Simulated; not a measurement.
Run this with the program, Python API and show what comes out.

`ch5bfp_bde.py`
```python
"""Cost of removing each kind of hydrogen from CH5BFP, fragments frozen."""

import dft as az
from ase import Atoms


def single_point(molecule, charge=0, unpaired=0):
    calc = molecule.calculation().basis(gaussian="pcseg-2").functional("CAM-B3LYP")
    if charge:
        calc = calc.charge(charge)
    if unpaired:
        calc = calc.spin("collinear", total=unpaired)
    return calc.run().report["free_energy_ev"]

def without(molecule, index):
    rest = az.Crystal.molecule()
    for i, site in enumerate(molecule.cartesian_sites):
        if i != index:
            rest = rest.atom(site.symbol, site.position_ang)
    return rest

atoms = Atoms(["F", "C", "B", "P", "H", "H", "H", "H", "H"], positions=[
    (-0.994, 0.8377, -1.1954),
    (0.1258, 1.002, -0.4864),
    (0.6792, -0.435, -0.1765),
    (-0.2192, -1.6716, 0.9143),
    (0.8707, 1.5715, -1.0993),
    (-0.0743, 1.5601, 0.461),
    (1.8107, -0.7376, -0.5519),
    (-1.4808, -1.4988, 0.1503),
    (-0.6296, -0.6748, 1.9668),
])
system = az.Crystal.molecule_from_ase(atoms)

whole = single_point(system, 0)
hydrogen = single_point(az.Crystal.molecule().atom("H", (0, 0, 0)), 0, 1)
print(f"E(molecule) = {whole:.5f} eV, E(H) = {hydrogen:.5f} eV")
for index in [5, 6, 8]:
    radical = single_point(without(system, index), 0, 1)
    print(f"H{index}: homolysis {(radical + hydrogen - whole):.3f} eV")
    anion = single_point(without(system, index), -1)
    print(f"H{index}: loss of a proton {(anion - whole):.3f} eV")
```

`python ch5bfp_bde.py` gives:
```text
E(molecule) = -13799.67811 eV, E(H) = -13.57911 eV
H5: homolysis 4.488 eV
H5: loss of a proton 16.710 eV
H6: homolysis 4.607 eV
H6: loss of a proton 17.835 eV
H8: homolysis 3.293 eV
H8: loss of a proton 15.088 eV
```

Total energies depend on the basis set; only differences at equal settings carry meaning. The geometry is a force-field or estimated start, not a minimum of this method, and the basis set is short of its limit. All parts are taken at fixed geometry, without zero-point energy. Anions want diffuse functions, which this basis lacks. Finished in 59 s on 1 thread of Arm Neoverse V2 (shared host), peak memory 0.53 GiB.
